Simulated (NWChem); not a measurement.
# CH3BFNS (SMILES [H]/N=C(\F)BS) at 4 levels

We compute a comparison of 4 runs (HF/STO-3G, HF/3-21G, B3LYP/6-31G*) of CH3BFNS. 

The results are computed with NWChem 7.3.0.

### 1 The molecule

CH3BFNS has 8 atoms, charge 0, and is taken as a singlet. SMILES: `[H]/N=C(\F)BS`. Geometry: relaxed at PBE0-D4/def2-TZVP. This is one conformer, not always the lowest.

Bond lengths: N1–C2 1.252 Å, C2–F3 1.354 Å, C2–B4 1.579 Å, B4–S5 1.755 Å, N1–H6 1.020 Å, B4–H7 1.189 Å, S5–H8 1.350 Å. Angles: N1–C2–F3 121.1°, N1–C2–B4 124.6°, F3–C2–B4 114.2°, C2–B4–S5 119.6°, C2–N1–H6 112.6°, C2–B4–H7 121.4°, S5–B4–H7 119.1°, B4–S5–H8 95.5°.

### 2 Energy and gradient at HF/STO-3G (run 1)

Input file ch3bfns.nw:

```
start ch3bfns
title "CH3BFNS hf"
memory total 2200 mb

geometry units angstrom noautosym nocenter noautoz
N     -0.609500     1.141200     0.549300
C      0.366200     0.358100     0.495800
F      1.453300     0.539900     1.282800
B      0.458400    -0.897500    -0.457500
S     -0.874300    -1.263500    -1.539900
H     -0.474800     1.889400     1.229400
H      1.414400    -1.604000    -0.459200
H     -1.641600    -0.220700    -1.156700
end

basis "ao basis" spherical bse
N library STO-3G
C library STO-3G
F library STO-3G
B library STO-3G
S library STO-3G
H library STO-3G
end

scf
thresh 1e-08
maxiter 80
noprint "final vectors analysis"
end

task scf gradient
```

Command:

```console
$ nwchem ch3bfns.nw > ch3bfns.out
```

The program printed:

```text
[...]
  functions       =    32
[...]
  wavefunction    = RHF
[...]
         Total SCF energy =   -608.470874318807
      One-electron energy =  -1224.502909274077
      Two-electron energy =    424.964014934853
 Nuclear repulsion energy =    191.068020020418
        Time for solution =      3.1s
[...]
                         RHF ENERGY GRADIENTS
    atom               coordinates                        gradient
                 x          y          z           x          y          z
   1 N      -1.151788   2.156555   1.038026    0.049244  -0.008503   0.022227
   2 C       0.692018   0.676711   0.936926   -0.045047   0.029726  -0.002747
   3 F       2.746339   1.020263   2.424140   -0.006649  -0.005637  -0.008436
   4 B       0.866250  -1.696029  -0.864550    0.005069   0.020214   0.019255
   5 S      -1.652187  -2.387669  -2.909989   -0.004784  -0.014432  -0.014425
   6 H      -0.897242   3.570448   2.323229   -0.007954  -0.017734  -0.018929
   7 H       2.672828  -3.031120  -0.867762    0.015197  -0.014548  -0.002698
   8 H      -3.102174  -0.417063  -2.185846   -0.005077   0.010915   0.005754
[...]
```

It took 5.7 s on 1 thread of Intel Xeon Platinum 8375C at 2.90GHz (Ice Lake), shared host; peak memory 0.097 GiB.

### 3 Energy and forces at HF/3-21G (run 2)

Input file struct.nw:

```
start struct
title "CH3BFNS hf"
memory 2200 mb

geometry units angstroms noautosym nocenter noautoz
  N     -0.609500     1.141200     0.549300
  C      0.366200     0.358100     0.495800
  F      1.453300     0.539900     1.282800
  B      0.458400    -0.897500    -0.457500
  S     -0.874300    -1.263500    -1.539900
  H     -0.474800     1.889400     1.229400
  H      1.414400    -1.604000    -0.459200
  H     -1.641600    -0.220700    -1.156700
end

basis "ao basis" spherical bse
  N library 3-21G
  C library 3-21G
  F library 3-21G
  B library 3-21G
  S library 3-21G
  H library 3-21G
end

scf
  singlet
  rhf
  thresh 1e-08
  maxiter 80
  print medium
end

task scf gradient
```

Command:

```console
$ nwchem struct.nw > struct.out
```

The program printed:

```text
[...]
  functions       =    55
[...]
  wavefunction    = RHF
[...]
         Total SCF energy =   -612.545735855494
      One-electron energy =  -1224.698638201509
      Two-electron energy =    421.084882325597
 Nuclear repulsion energy =    191.068020020418
        Time for solution =      3.6s
[...]
                         RHF ENERGY GRADIENTS
    atom               coordinates                        gradient
                 x          y          z           x          y          z
   1 N      -1.151788   2.156555   1.038026   -0.018048   0.004560  -0.006951
   2 C       0.692018   0.676711   0.936926    0.017695   0.002185   0.012137
   3 F       2.746339   1.020263   2.424140   -0.010498  -0.002453  -0.008155
   4 B       0.866250  -1.696029  -0.864550   -0.021963   0.001040  -0.012121
   5 S      -1.652187  -2.387669  -2.909989    0.013375   0.000751   0.008510
   6 H      -0.897242   3.570448   2.323229    0.007059  -0.001099   0.003275
   7 H       2.672828  -3.031120  -0.867762    0.004798  -0.005277  -0.001408
   8 H      -3.102174  -0.417063  -2.185846    0.007582   0.000293   0.004713
[...]
```

Run time: 6.6 s. Hardware: 1 thread of Intel Xeon Platinum 8375C at 2.90GHz (Ice Lake), shared host; peak memory 0.1 GiB.

Run 3 isn't shown in full; the table further down has it.

### 4 Energy and gradient at B3LYP/6-31G(d) (Cartesian functions) (run 4)

Input file mymol.nw:

```
echo
start mymol
title "CH3BFNS gradient"
memory stack 880 mb heap 220 mb global 1100 mb

geometry units angstroms noautosym nocenter noautoz
   N     -0.609500     1.141200     0.549300
   C      0.366200     0.358100     0.495800
   F      1.453300     0.539900     1.282800
   B      0.458400    -0.897500    -0.457500
   S     -0.874300    -1.263500    -1.539900
   H     -0.474800     1.889400     1.229400
   H      1.414400    -1.604000    -0.459200
   H     -1.641600    -0.220700    -1.156700
end

basis "ao basis" cartesian
   * library 6-31G*
end

dft
   xc b3lyp
   grid xfine
   convergence energy 1e-08
   maxiter 100
   mulliken
   print medium
end

task dft gradient
```

Command:

```console
$ nwchem mymol.nw > mymol.out
```

The program printed:

```text
[...]
          Wavefunction type:  closed shell.
          No. of atoms     :     8
          No. of electrons :    46
[...]
          Charge           :     0
          Spin multiplicity:     1
[...]
          AO basis - number of functions:    85
[...]
              XC Information
              --------------
                         B3LYP Method XC Potential
                     Hartree-Fock (Exact) Exchange  0.200
                        Slater Exchange Functional  0.800 local
                    Becke 1988 Exchange Functional  0.720 non-local
              Lee-Yang-Parr Correlation Functional  0.810
                  VWN I RPA Correlation Functional  0.190 local
[...]
 d= 0,ls=0.0,diis     1   -617.4381524215 -8.09D+02  1.62D-02  1.05D+00     3.8
[...]
 d= 0,ls=0.0,diis    11   -617.5535603868 -1.87D-09  3.68D-07  1.94D-09    41.6
         Total DFT energy =     -617.553560386796
      One electron energy =    -1229.500576162005
           Coulomb energy =      474.559404637346
    Exchange-Corr. energy =      -53.680408882554
 Nuclear repulsion energy =      191.068020020418
[...]
      Total Density - Mulliken Population Analysis
     ---------------------------------------------
    Atom       Charge   Shell Charges
 -----------   ------   -------------------------------------------------------
    1 N    7     7.58   1.99  0.81  2.42  0.97  1.38  0.00
    2 C    6     5.54   1.99  0.73  1.93  0.40  0.45  0.04
    3 F    9     9.28   1.99  0.95  3.31  0.97  2.00  0.05
    4 B    5     4.99   1.99  0.58  1.47  0.41  0.48  0.07
    5 S   16    16.09   2.00  1.99  5.97  1.40  3.10  0.51  1.11  0.02
    6 H    1     0.69   0.51  0.19
    7 H    1     0.97   0.52  0.45
    8 H    1     0.85   0.49  0.36
[...]
  wavefunction    = closed shell
[...]
```

It took 58 s on 1 thread of Intel Xeon Platinum 8375C at 2.90GHz (Ice Lake), shared host; peak memory 0.14 GiB.

### 5 Overview of the runs

```csv
run,level,iteration cap,module,energy (Eh),dipole moment (D),largest force (eV/Å),wall time
1,HF/STO-3G,80,scf,-608.470874,0.49,2.812,5.7 s
2,HF/3-21G,80,scf,-612.545736,1.54,1.291,6.6 s
3,B3LYP/6-31G* (spherical functions),100,dft,-617.547191,0.85,0.851,52 s
4,B3LYP/6-31G* (Cartesian functions),100,dft,-617.553560,0.84,0.840,58 s
```

### 6 What came out

| quantity | value |
| --- | --- |
| run 4: total energy | -617.55356 Eh |
| run 4: dipole moment | 0.84 D |
| run 4: HOMO energy | -8.02 eV |
| run 4: LUMO energy | -2.29 eV |
| run 4: HOMO–LUMO gap | 5.73 eV |
| run 4: largest force on an atom | 0.840 eV/Å |

The dipole moment (its size) runs from 0.49 D (HF/STO-3G) to 1.54 D (HF/3-21G). Over runs 2, 3, 4 the HOMO–LUMO gap runs from 5.73 eV (B3LYP/6-31G*) to 12.43 eV (HF/3-21G). The two ends differ in method and basis. In run 1 the basis is minimal, so the values are rough. All runs together took 2 min, the longest 58 s.
